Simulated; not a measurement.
# Na3Hg2: from a guess to a relaxed structure

Aim: relax a trial structure of Na3Hg2 and see where it ends.

Method: DFT PBE, scalar-relativistic, plane waves, PAW.

### 1 The system as given

It takes space group Pn-3m (No. 224, cubic). The conventional cell has a = 5.851 Å, b = 5.851 Å, c = 5.851 Å, α = 90.00°, β = 90.00°, γ = 90.00°. Around Na (site symmetry -42m) lie 4 Hg at 2.53 Å. Around Hg (site symmetry -3m) lie 6 Na at 2.53 Å.

Structure file:

```cif
data_structure
_symmetry_space_group_name_H-M 'Pn-3m:1'
_symmetry_Int_Tables_number 224
_cell_length_a 5.8511
_cell_length_b 5.8511
_cell_length_c 5.8511
_cell_angle_alpha 90.000
_cell_angle_beta 90.000
_cell_angle_gamma 90.000
_cell_volume 200.32
loop_
_atom_site_label
_atom_site_type_symbol
_atom_site_symmetry_multiplicity
_atom_site_Wyckoff_symbol
_atom_site_fract_x
_atom_site_fract_y
_atom_site_fract_z
_atom_site_occupancy
Na1 Na 6 d 0.50000 0.00000 0.00000 1
Hg1 Hg 4 b 0.25000 0.25000 0.25000 1
```

A structure generator made this guess: species swapped into a database cell of Ag2O3 (Pn-3m, No. 224), with Hg on the Ag sites and Na on the O sites. Lengths come from tabulated atomic sizes and are only a guess.

### 2 A first look at the guess

input.yaml reads:

```yaml
crystal:
  lattice:
    - [5.85113945, 0.0, 0.0]
    - [0.0, 5.85113945, 0.0]
    - [0.0, 0.0, 5.85113945]
  atoms:
    - { symbol: Na, position: [0.5, 0.0, 0.0] }
    - { symbol: Na, position: [0.5, 0.0, 0.5] }
    - { symbol: Na, position: [0.0, 0.5, 0.0] }
    - { symbol: Na, position: [0.5, 0.5, 0.0] }
    - { symbol: Na, position: [0.0, 0.5, 0.5] }
    - { symbol: Na, position: [0.0, 0.0, 0.5] }
    - { symbol: Hg, position: [0.25, 0.25, 0.25] }
    - { symbol: Hg, position: [0.25, 0.75, 0.75] }
    - { symbol: Hg, position: [0.75, 0.75, 0.25] }
    - { symbol: Hg, position: [0.75, 0.25, 0.75] }
basis:
  ecutwfc: 420
kpoints:
  mp_grid: { grid: [4, 4, 4] }
hamiltonian:
  xc: pbe
scf:
  occupations: { method: gaussian, width: 0.1 }
  lower_state_search: "off"
output:
  forces: true
  stress: true
  eigenvalues: true
```

Launch:

```
dft run input.yaml --threads 1 --pin off --max-ram 2560MiB --backend cpu --events-out ev --progress --plain --runs-dir out
```

Log, cut to the lines that bear on the results:

```text
Warning: RAYON_NUM_THREADS=1 ignored (pool sized by the plan → 1); use --threads N
[...]
Pseudopotentials: kind: paw
Pseudopotential: Na, paw, valence charge 9, recommended cutoff 420 eV (normal), Na.paw
Pseudopotential: Hg, paw, valence charge 20, recommended cutoff 420 eV (normal), Hg.paw
Functional definition: PBE
[...]
Crystal: 10 atoms, lattice volume = 200.319 Å³
Basis set: ecut = 420 eV, 3887 PW (Γ), exchange–correlation on 80×80×80 points (8 copies of the dense FFT grid, shifted against one another)
Bands: 81, of which v1, the nominal top of the filled ones, is band 67 counted from 1 (66 counted from 0)
Symmetry: 48 space group operations
Space group: Pn-3m (ITA 224), of the structure as read, at distance tolerance 5.9e-5 Å
[...]
Entropy (-TS):   -0.031900 eV (-3.190 meV/atom)
Fermi energy:    10.295058 eV
[...]
--- Forces (eV/Å), atoms counted from 1 ---
  atom   1  Na     0.00000000     0.00000000    -0.00000000
  atom   2  Na    -0.00000000    -0.00000000     0.00000000
  atom   3  Na     0.00000000     0.00000000     0.00000000
  atom   4  Na     0.00000000     0.00000000    -0.00000000
  atom   5  Na    -0.00000000    -0.00000000     0.00000000
  atom   6  Na     0.00000000     0.00000000     0.00000000
  atom   7  Hg     0.00000000    -0.00000000     0.00000000
  atom   8  Hg     0.00000000    -0.00000000     0.00000000
[...]
--- Stress (GPa, compression-positive) ---
       27.984119       0.000000       0.000000
        0.000000      27.984119       0.000000
        0.000000       0.000000      27.984119
  P = ⅓ Tr σ = 27.9841 GPa (279.841 kbar)
--- Band table (eV; the first three rows and the last of 10) ---
[...]
```

Run time: 5.9 s. Hardware: 1 thread of Intel Xeon Platinum 8488C (Sapphire Rapids), shared host; peak memory 0.52 GiB.

Read-out: pressure 28.0 GPa, largest force 0.00 eV/Å, gap on this mesh none (metal). A cheap, loose relaxation comes first.

[end of part 1 of 4]
